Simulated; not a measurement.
Run this with the program, Python API and show what comes out.

`run_field.py`:
```python
"""Dipole of BrH5OSi2 in the field of point charges."""

import dft as az
import numpy as np


def main() -> None:
    molecule = (
        az.Crystal.molecule()
        .atom("O", (0.6047, 1.3354, -1.3648))
        .atom("Si", (-0.1727, 0.8853, 0.036))
        .atom("Si", (0.3022, -1.3075, 0.5469))
        .atom("Br", (-2.2739, 1.1364, -0.2871))
        .atom("H", (-0.0389, 1.4891, -2.1513))
        .atom("H", (0.2525, 1.8197, 1.1246))
        .atom("H", (1.8244, -1.4867, 0.7795))
        .atom("H", (-0.0467, -2.203, -0.547))
        .atom("H", (-0.3631, -1.7151, 1.8462))
    )

    setup = molecule.calculation()
    setup = setup.basis(gaussian="def2-SVPD")
    setup = setup.correlation("MP2")
    setup = setup.forces()
    # charges +q and -q at -R and +R make a nearly even field 2 k q / R^2 at the centre
    centre = np.mean([site.position_ang for site in molecule.cartesian_sites], axis=0)
    field = 2 * 14.399645 * 2.0 / 40.0 ** 2


    def dipole(axis, sign):
        arm = 40.0 * np.eye(3)[axis]
        pair = [{"charge": sign * 2.0, "position_ang": (centre - arm).tolist()}, {"charge": -sign * 2.0, "position_ang": (centre + arm).tolist()}]
        deck = setup.input().set(az.key.basis.gaussian.point_charges, pair)
        return np.array(az.Session.from_dict(deck).plan().execute().report["charge_distribution"]["dipole_moment_e_ang"])


    print(f"field {field:.4f} V/A")
    alpha = np.array([(dipole(axis, 1) - dipole(axis, -1)) / (2 * field) * 14.399645 for axis in range(3)])
    print("polarisability tensor (A^3)")
    print(np.array2string(alpha, precision=3, suppress_small=True))
    print(f"mean {np.trace(alpha) / 3:.3f} A^3 = {np.trace(alpha) / 3 / 0.14818471:.2f} bohr^3")


if __name__ == "__main__":
    main()
```

Running `python run_field.py` prints:
```text
field 0.0360 V/A
polarisability tensor (A^3)
[[12.811 -1.276  0.49 ]
 [-1.263 12.294 -0.792]
 [ 0.482 -0.799 10.743]]
mean 11.949 A^3 = 80.64 bohr^3
```

The geometry is a force-field or estimated start, not a minimum of this method, and the basis set is short of its limit. The field of two point charges is only nearly even. Run time: 52 s on 1 thread of Intel(R) Xeon(R) 6975P-C (Granite Rapids) (shared host), peak memory 0.58 GiB.

(Lines on the test bed's own set-up are left out of the output.)
